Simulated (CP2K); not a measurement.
# SnHClF2 (SMILES [F][SnH]([F])[Cl]): a first try and a second

Aim: energy and gradient of SnHClF2 at IPEA1-xTB.

The results are computed with CP2K 2026.2.

1 further run of the same task is left out (set aside as unsound or not needed).

## Step 1: The molecule

The species is SnHClF2 (5 atoms), meant as a singlet with charge 0. As SMILES, `[F][SnH]([F])[Cl]`. Geometry: a GFN2-xTB relaxation, a rough one for these elements and not checked as a minimum.

Bond lengths: F1–Sn2 1.946 Å, Sn2–F3 1.946 Å, Sn2–Cl4 2.256 Å, Sn2–H5 1.698 Å. Angles: F1–Sn2–F3 103.4°, F1–Sn2–Cl4 104.7°, F3–Sn2–Cl4 104.7°, F1–Sn2–H5 104.8°, F3–Sn2–H5 104.8°, Cl4–Sn2–H5 131.5°.

## Step 2: First attempt

The input, molecule.pdb:

```
HETATM    1 F    MOL A   1      -0.195  -0.794   1.665  1.00  0.00           F
HETATM    2 Sn   MOL A   1       0.144  -0.061  -0.105  1.00  0.00          SN
HETATM    3 F    MOL A   1      -0.216   1.839   0.116  1.00  0.00           F
HETATM    4 Cl   MOL A   1      -1.560  -0.821  -1.374  1.00  0.00          CL
HETATM    5 H    MOL A   1       1.827  -0.164  -0.302  1.00  0.00           H
END
```

The input, mol.inp:

```
&GLOBAL
  PROJECT_NAME mol
  RUN_TYPE ENERGY_FORCE
  PRINT_LEVEL MEDIUM
&END GLOBAL

&FORCE_EVAL
  METHOD QS
  &DFT
    &QUICKSTEP
      METHOD XTB
      EPS_DEFAULT 1.0E-10
      &XTB
        GFN_TYPE TBLITE
        &TBLITE
          METHOD IPEA1
        &END TBLITE
        CHECK_ATOMIC_CHARGES F
      &END XTB
    &END QS
    &POISSON
      PERIODIC NONE
      POISSON_SOLVER ANALYTIC
    &END POISSON
    &SCF
      SCF_GUESS ATOMIC
      EPS_SCF 1.0E-06
      MAX_SCF 150
      ADDED_MOS 4
      &DIAGONALIZATION
        ALGORITHM STANDARD
      &END DIAGONALIZATION
      &MIXING
        METHOD DIRECT_P_MIXING
        ALPHA 0.4
      &END MIXING
      &SMEAR ON
        METHOD FERMI_DIRAC
        ELECTRONIC_TEMPERATURE [K] 300
      &END SMEAR
    &END SCF
    &PRINT
      &MOMENTS
        PERIODIC F
        REFERENCE COM
        MAX_MOMENT 1
      &END MOMENTS
      &MO ON
        ENERGIES T
        OCCUPATION_NUMBERS T
        NDIGITS 6
        &EACH
          QS_SCF 0
        &END EACH
        ADD_LAST NUMERIC
      &END MO
      &HIRSHFELD OFF
      &END HIRSHFELD
    &END PRINT
  &END DFT
  &SUBSYS
    &CELL
      ABC 11.4 10.7 11
      PERIODIC NONE
    &END CELL
    &TOPOLOGY
      COORD_FILE_NAME molecule.pdb
      COORD_FILE_FORMAT PDB
      CONN_FILE_FORMAT OFF
      &CENTER_COORDINATES
      &END CENTER_COORDINATES
    &END TOPOLOGY
  &END SUBSYS
  &PRINT
    &FORCES ON
    &END FORCES
  &END PRINT
&END FORCE_EVAL
```

The run is started by

```sh
$ OMP_NUM_THREADS=1 cp2k.psmp mol.inp > mol.out
```

Output:

```text
Possible matches for unknown subsection

 QUICKSTEP

   keyword UKS in section %__ROOT__%FORCE_EVAL%DFT score:  104
   keyword MULTIP in section %__ROOT__%FORCE_EVAL%DFT score:  104
   keyword ROKS in section %__ROOT__%FORCE_EVAL%DFT score:  103
   enum MULLIKEN in section %__ROOT__%FORCE_EVAL%DFT for keyword PLUS_U_METHOD score:  103
   keyword SUBCELLS in section %__ROOT__%FORCE_EVAL%DFT score:  103

 *******************************************************************************
 *   ___                                                                       *
 *  /   \                                                                      *
 * [ABORT]                                                                     *
 *  \___/               unknown subsection QUICKSTEP of section DFT            *
 *    |                                                                        *
 *  O/|                                                                        *
 * /| |                                                                        *
 * / \                                               input/input_parsing.F:192 *
 *******************************************************************************

 ===== Routine Calling Stack =====

            4 section_vals_parse
            3 section_vals_parse
            2 section_vals_parse
            1 read_input

Program received signal SIGABRT: Process abort signal.

Backtrace for this error:
#0  0x55a7584ef957 in ???
#1  0x55a778da4cac in __pthread_kill_implementation
#2  0x55a778d4bfb7 in raise
#3  0x55a778d35d37 in abort
#4  0x55a758bc2d83 in ???
#5  0x55a758bc4297 in ???
#6  0x55a758d33e77 in ???
#7  0x55a758d338f7 in ???
#8  0x55a758d338f7 in ???
#9  0x55a758609807 in ???
#10  0x55a758e74e8b in ???
#11  0x55a758e79d0b in ???
#12  0x55a758590db3 in ???
#13  0x55a75858ef13 in ???
#14  0x55a778d36573 in __libc_start_call_main
#15  0x55a778d36657 in __libc_start_main_impl
#16  0x55a75858f06f in ???
#17  0xffffffffffffffff in ???
```

Wall time 0.49 s (1 thread of Arm Neoverse N1, shared host); peak memory 0.13 GiB.

## Step 3: What went wrong

The program refused the input.

The telling line is `\___/               unknown subsection QUICKSTEP of section DFT`. Cause: unknown section.

## Step 4: Try two

molecule.pdb is that of step 2.

The input, qs.inp:

```
&GLOBAL
  PROJECT qs
  RUN_TYPE ENERGY_FORCE
  PRINT_LEVEL MEDIUM
&END

&FORCE_EVAL
  METHOD QS
  &DFT
    ! Quickstep
    &QS
      METHOD XTB
      EPS_DEFAULT 1.0E-10
      &XTB
        GFN_TYPE TBLITE
        &TBLITE
          METHOD IPEA1
        &END
        CHECK_ATOMIC_CHARGES F
      &END
    &END
    &POISSON
      PERIODIC NONE
      POISSON_SOLVER ANALYTIC
    &END
    ! SCF settings
    &SCF
      SCF_GUESS ATOMIC
      EPS_SCF 1.0E-06
      MAX_SCF 150
      ADDED_MOS 4
      &DIAGONALIZATION
        ALGORITHM STANDARD
      &END
      &MIXING
        METHOD DIRECT_P_MIXING
        ALPHA 0.4
      &END
      &SMEAR ON
        METHOD FERMI_DIRAC
        ELECTRONIC_TEMPERATURE [K] 300
      &END
    &END
    &PRINT
      &MOMENTS
        PERIODIC F
        REFERENCE COM
        MAX_MOMENT 1
      &END
      &MO ON
        ENERGIES T
        OCCUPATION_NUMBERS T
        NDIGITS 6
        &EACH
          QS_SCF 0
        &END
        ADD_LAST NUMERIC
      &END
      &HIRSHFELD OFF
      &END
    &END
  &END
  &SUBSYS
    &CELL
      ABC 11.4 10.7 11
      PERIODIC NONE
    &END
    &TOPOLOGY
      COORD_FILE_NAME molecule.pdb
      COORD_FILE_FORMAT PDB
      CONN_FILE_FORMAT OFF
      &CENTER_COORDINATES
      &END
    &END
  &END
  ! extra output
  &PRINT
    &FORCES ON
    &END
  &END
&END
```

The run is started by

```sh
$ OMP_NUM_THREADS=1 cp2k.psmp -i qs.inp -o qs.out
```

Output:

```text
CP2K| version string:                                       CP2K version 2026.2
[...]
 GLOBAL| Method name                                                        CP2K
[...]
 GLOBAL| Run type                                                   ENERGY_FORCE
[...]
                             - Atoms:                                          5
[...]
                             - Spherical basis functions:                     30
[...]
 Number of electrons:                                                         26
[...]
  *** SCF run converged in    21 steps ***
[...]
  Fermi energy:                                                -0.32954170863476
[...]
 TB_DIPOLE| Moment [Debye]          1.80727841      -1.72448461      -2.94921209
 TB_DIPOLE| Derivative [a.u.]       0.00000000       0.00000000       0.00000000
[...]
 ENERGY| Total FORCE_EVAL ( QS ) energy [hartree]            -18.206747317369459
 FORCES| Atomic forces [hartree/bohr]
 FORCES|   Atom     x               y               z               |f|
 FORCES|      1 -4.54041831E-03 -1.59468325E-03  6.81923338E-03   8.34627803E-03
 FORCES|      2  5.15858423E-02 -8.62193445E-03 -1.55789920E-02   5.45723544E-02
 FORCES|      3 -4.55886745E-03  6.51400240E-03  1.92813789E-03   8.18127224E-03
 FORCES|      4  1.54622768E-03  1.88973598E-03  3.19560730E-03   4.02166981E-03
 FORCES|      5 -4.40327842E-02  1.81287932E-03  3.63601344E-03   4.42198282E-02
 FORCES| Sum     2.08166817E-17 -6.22332047E-17  3.03576608E-17
 FORCES| Total atomic force                                       7.23041740E-17
[...]
```

It took 0.47 s on 1 thread of Arm Neoverse N1, shared host; peak memory 0.14 GiB.

## Step 5: Summary of results

At IPEA1-xTB:

| quantity | value |
| --- | --- |
| total energy | -18.20675 Eh |
| dipole moment (from atomic charges alone) | 3.86 D |
| HOMO energy | -13.99 eV |
| LUMO energy | -8.07 eV |
| HOMO–LUMO gap | 5.92 eV |
| largest force on an atom | 2.806 eV/Å |

What this shows: The dipole comes from point charges on the atoms alone, without atomic dipoles, so it is partial. The largest force is 2.81 eV/Å: the shape isn't a stationary point for this species at this level.
